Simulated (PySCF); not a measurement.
# C₂H₇PSi₂: NMR shifts and electronic excitations

What NMR shifts and electronic excitations should C₂H₇PSi₂ (`C#C[SiH2]P[SiH3]`) show?

Computed with PySCF 2.14.0, with density-fitted response routines of our own, on a single molecule in the gas phase. Atoms count from 0, in the outputs and in this text.

## 1. The starting structure

12 atoms, charge 0, multiplicity 1; geometry from: GFN2-xTB, normal-mode sample at 300 K. It lies 0.91 eV above the xTB minimum.

Bonds of the start (Å): C0–C1 1.23, C1–Si2 1.84, Si2–P3 2.25, P3–Si4 2.33, C0–H5 1.07, Si2–H6 1.50, Si2–H7 1.47, P3–H8 1.31, Si4–H9 1.61, Si4–H10 1.62, Si4–H11 1.62.

## 2. Chemical shifts: PBE0/pcSseg-1

What the job is given:

```
{"job": {"kind": "nmr", "xc": "PBE0", "basis": "pcSseg-1"}, "charge": 0, "multiplicity": 1}
C      3.542013    -1.060015    -0.086393
C      2.477219    -0.436343    -0.095187
Si     0.830352     0.327995     0.201165
P     -0.703500    -1.315941     0.272798
Si    -2.538736     0.101777     0.085053
H      4.497655    -1.549330    -0.098567
H      0.531295     1.369445    -0.832448
H      0.530095     0.765839     1.568287
H     -0.779179    -1.678854    -0.988128
H     -3.148491     0.210723     1.569933
H     -3.332639    -0.960156    -0.845510
H     -2.262225     1.481422    -0.717353
```

Level: GIAO PBE0/pcSseg-1 NMR shielding, non-relativistic, gas phase.

What it wrote:

```text
coarse grid: 11384 points
cycle   1  E = -1000.0814641048  dE =  5.389e-02  |g| = 3.479e-01  |ddm| = 3.167e+00
cycle   2  E = -1000.0732762537  dE =  8.188e-03  |g| = 3.798e-01  |ddm| = 9.511e-01
cycle   3  E = -1000.1127823150  dE = -3.951e-02  |g| = 1.090e-01  |ddm| = 5.306e-01
cycle   4  E = -1000.1151878929  dE = -2.406e-03  |g| = 4.821e-02  |ddm| = 9.964e-02
cycle   5  E = -1000.1158054520  dE = -6.176e-04  |g| = 6.669e-03  |ddm| = 4.765e-02
cycle   6  E = -1000.1158186267  dE = -1.317e-05  |g| = 2.115e-03  |ddm| = 1.382e-02
cycle   7  E = -1000.1158202095  dE = -1.583e-06  |g| = 3.198e-04  |ddm| = 3.376e-03
final grid: 95800 points
cycle   8  E = -1000.1456815909  dE = -1.336e-05  |g| = 3.812e-03  |ddm| = 2.192e-02
cycle   9  E = -1000.1456811300  dE =  4.609e-07  |g| = 3.845e-03  |ddm| = 9.674e-03
cycle  10  E = -1000.1456855448  dE = -4.415e-06  |g| = 3.192e-04  |ddm| = 5.349e-03
cycle  11  E = -1000.1456855566  dE = -1.179e-08  |g| = 2.438e-04  |ddm| = 5.811e-04
cycle  12  E = -1000.1456855714  dE = -1.483e-08  |g| = 5.848e-05  |ddm| = 1.929e-04
cycle  13  E = -1000.1456855723  dE = -9.099e-10  |g| = 1.339e-05  |ddm| = 8.162e-05
converged SCF energy = -1000.1456855723

GIAO shielding tensors (ppm)
atom      isotropic    diamagn.    paramagn.     s11        s22        s33       span
  0 C       74.770     259.845    -185.074    -13.104     -3.924    241.340    254.444
  1 C       98.775     260.832    -162.057     -4.565      9.521    291.368    295.934
  2 Si     419.338     880.552    -461.213    353.680    425.714    478.620    124.941
  3 P      612.003     969.879    -357.877    537.897    615.109    683.002    145.105
  4 Si     404.367     877.618    -473.252    340.750    421.071    451.278    110.528
  5 H       28.728      31.170      -2.442     23.828     23.945     38.412     14.583
  6 H       26.679      29.192      -2.513     22.361     26.220     31.456      9.095
  7 H       26.852      29.716      -2.864     22.876     25.882     31.796      8.920
  8 H       32.033      34.210      -2.177     25.530     28.961     41.608     16.078
  9 H       25.384      26.037      -0.653     21.762     23.612     30.778      9.017
 10 H       25.000      25.975      -0.975     21.253     23.368     30.378      9.125
 11 H       25.553      26.308      -0.754     22.460     24.411     29.789      7.330
```

Run time: 12 s. Hardware: 1 thread, shared host.

The references, computed at this level on geometries of the same kind, shield at (ppm): 1H TMS 31.72, 13C TMS 186.9, 29Si TMS 349.2, 31P H3PO4 318.4. Their shielding less the atom's gives the shift. The references are single molecules in the gas phase. Each atom is listed at this fixed geometry, with no averaging over motion; a spectrum would average atoms that exchange fast.

```csv
atoms,environment,σ (ppm),δ (ppm)
C0,terminal alkyne carbon,74.8,112.2
C1,alkyne carbon,98.8,88.2
H10,hydrogen on a silicon bonded to P,25.00,6.72
H9,hydrogen on a silicon bonded to P,25.38,6.33
H11,hydrogen on a silicon bonded to P,25.55,6.16
H6,"hydrogen on a silicon bonded to C, P",26.68,5.04
H7,"hydrogen on a silicon bonded to C, P",26.85,4.87
H5,hydrogen on a terminal alkyne carbon,28.73,2.99
H8,hydrogen on a phosphorus bonded to 2 Si,32.03,-0.32
Si4,"silicon bonded to P, 3 H",404.4,-55.2
Si2,"silicon bonded to C, P, 2 H",419.3,-70.2
P3,"phosphorus bonded to 2 Si, H",612.0,-293.6
```

Charges from the same density, by scheme (e):

```csv
atoms,Mulliken,IAO,Hirshfeld,ESP fit
C0,-0.16,-0.17,-0.07,-0.28
C1,-0.22,-0.33,-0.16,-0.17
Si2,0.49,0.59,0.29,0.40
P3,-0.34,-0.18,-0.07,-0.37
Si4,0.28,0.31,0.25,0.14
```

Mayer bond orders: C0–C1 2.59, C1–Si2 0.94, Si2–P3 0.96, P3–Si4 0.93.

## 3. Ultraviolet spectrum: PBE0/def2-SVPD

The job, as its differences from that of step 2:

```diff
@@ -1,2 +1,2 @@
-{"job": {"kind": "nmr", "xc": "PBE0", "basis": "pcSseg-1"}, "charge": 0, "multiplicity": 1}
+{"job": {"kind": "uv", "xc": "PBE0", "basis": "def2-SVPD", "nstates": 5, "ntriplets": 2}, "charge": 0, "multiplicity": 1}
 C      3.542013    -1.060015    -0.086393
```

Method: TDDFT PBE0/def2-SVPD, vertical, gas phase, core orbitals frozen in the response.

What it wrote:

```text
coarse grid: 11384 points
cycle   1  E = -999.7030657026  dE =  2.204e-02  |g| = 3.213e-01  |ddm| = 5.266e+00
cycle   2  E = -999.6934784993  dE =  9.587e-03  |g| = 3.595e-01  |ddm| = 1.478e+00
cycle   3  E = -999.7309756869  dE = -3.750e-02  |g| = 1.166e-01  |ddm| = 6.450e-01
cycle   4  E = -999.7340707708  dE = -3.095e-03  |g| = 4.366e-02  |ddm| = 1.770e-01
cycle   5  E = -999.7346028321  dE = -5.321e-04  |g| = 8.003e-03  |ddm| = 7.182e-02
cycle   6  E = -999.7346273740  dE = -2.454e-05  |g| = 1.666e-03  |ddm| = 2.362e-02
cycle   7  E = -999.7346284229  dE = -1.049e-06  |g| = 3.244e-04  |ddm| = 4.588e-03
final grid: 95800 points
cycle   8  E = -999.8557249265  dE = -1.257e-05  |g| = 3.518e-03  |ddm| = 6.016e-02
cycle   9  E = -999.8557241984  dE =  7.282e-07  |g| = 3.787e-03  |ddm| = 1.479e-02
cycle  10  E = -999.8557291380  dE = -4.940e-06  |g| = 1.938e-04  |ddm| = 7.826e-03
cycle  11  E = -999.8557291484  dE = -1.040e-08  |g| = 1.286e-04  |ddm| = 6.396e-04
cycle  12  E = -999.8557291523  dE = -3.868e-09  |g| = 6.489e-05  |ddm| = 2.289e-04
cycle  13  E = -999.8557291534  dE = -1.104e-09  |g| = 1.410e-05  |ddm| = 9.319e-05
cycle  14  E = -999.8557291535  dE = -5.866e-11  |g| = 2.862e-06  |ddm| = 3.121e-05
converged SCF energy = -999.8557291535

Static polarisability (au): isotropic 114.707, principal 85.523 100.506 158.091

Singlet excitations
state   eV       nm        f      main configurations
  1   5.4250    228.5   0.03802   H->L 0.88
  2   5.5496    223.4   0.00209   H->L+1 0.38, H-1->L+1 0.20, H-1->L 0.14
  3   5.7036    217.4   0.01624   H->L+1 0.45, H-1->L 0.16, H-2->L 0.13
  4   5.7951    213.9   0.00389   H->L+2 0.50, H-1->L 0.20, H-1->L+1 0.13
  5   5.8894    210.5   0.02964   H-2->L 0.50, H-2->L+1 0.19, H-1->L 0.16

Triplet excitations (Tamm-Dancoff, eV): 4.4867 4.9152
```

It took 17 s on 1 thread, shared host.

The orbitals next to the gap, with their largest atomic shares:

```csv
orbital,eV,atoms
HOMO−3,-8.88,"C1 28 %, C0 24 %, P3 13 %"
HOMO−2,-8.38,"C1 41 %, C0 40 %, Si2 8 %"
HOMO−1,-7.79,"P3 27 %, C1 17 %, C0 17 %"
HOMO,-7.27,"P3 61 %, Si2 12 %, Si4 9 %"
LUMO,-0.79,"C0 21 %, C1 21 %, Si2 21 %"
LUMO+1,-0.47,"C0 28 %, C1 26 %, Si2 16 %"
LUMO+2,-0.33,"Si4 34 %, P3 27 %, H11 14 %"
```

With each of the 5 states as a Gaussian band of 0.4 eV half-width at 1/e, the curve within the window shown has maxima at 219 nm (ε 2,800) L/(mol cm). Beyond the last state computed it falls off for lack of states. The curve at chosen wavelengths:

```tsv
nm	ε (L/mol/cm)
200	940
202	1213
204	1500
207	1924
209	2182
211	2404
213	2582
216	2759
218	2815
220	2821
222	2781
225	2640
227	2501
229	2331
231	2137
234	1820
236	1602
238	1387
240	1181
243	901
245	737
247	594
249	472
252	325
254	249
256	189
```

Further results of this job:

```csv
property,computed
dipole moment (D),0.80
polarisability (Å³),17.00
HOMO–LUMO gap (eV),6.48
−ε(HOMO) (eV),7.27
```

## 4. Outcome

```
                                quantity                                          value
  13C shifts against TMS (PBE0/pcSseg-1)                                112.2, 88.2 ppm
   1H shifts against TMS (PBE0/pcSseg-1)  6.72, 6.33, 6.16, 5.04, 4.87, 2.99, -0.32 ppm
 29Si shifts against TMS (PBE0/pcSseg-1)                               -55.2, -70.2 ppm
31P shifts against H3PO4 (PBE0/pcSseg-1)                                     -293.6 ppm
         lowest singlet (PBE0/def2-SVPD)                    5.42 eV (229 nm), f = 0.038
                          lowest triplet                                        4.49 eV
```

What this shows: Shifts at one fixed geometry are not the observed spectrum, which averages over the motion. At PBE0/pcSseg-1: The largest span, 296 ppm, is at C1, where the paramagnetic term is -162 ppm. The first singlet state (HOMO→LUMO 0.88) lies at 5.42 eV and is weak. The lowest triplet lies 0.94 eV below the lowest singlet (triplets in Tamm-Dancoff, singlets in full TDDFT).
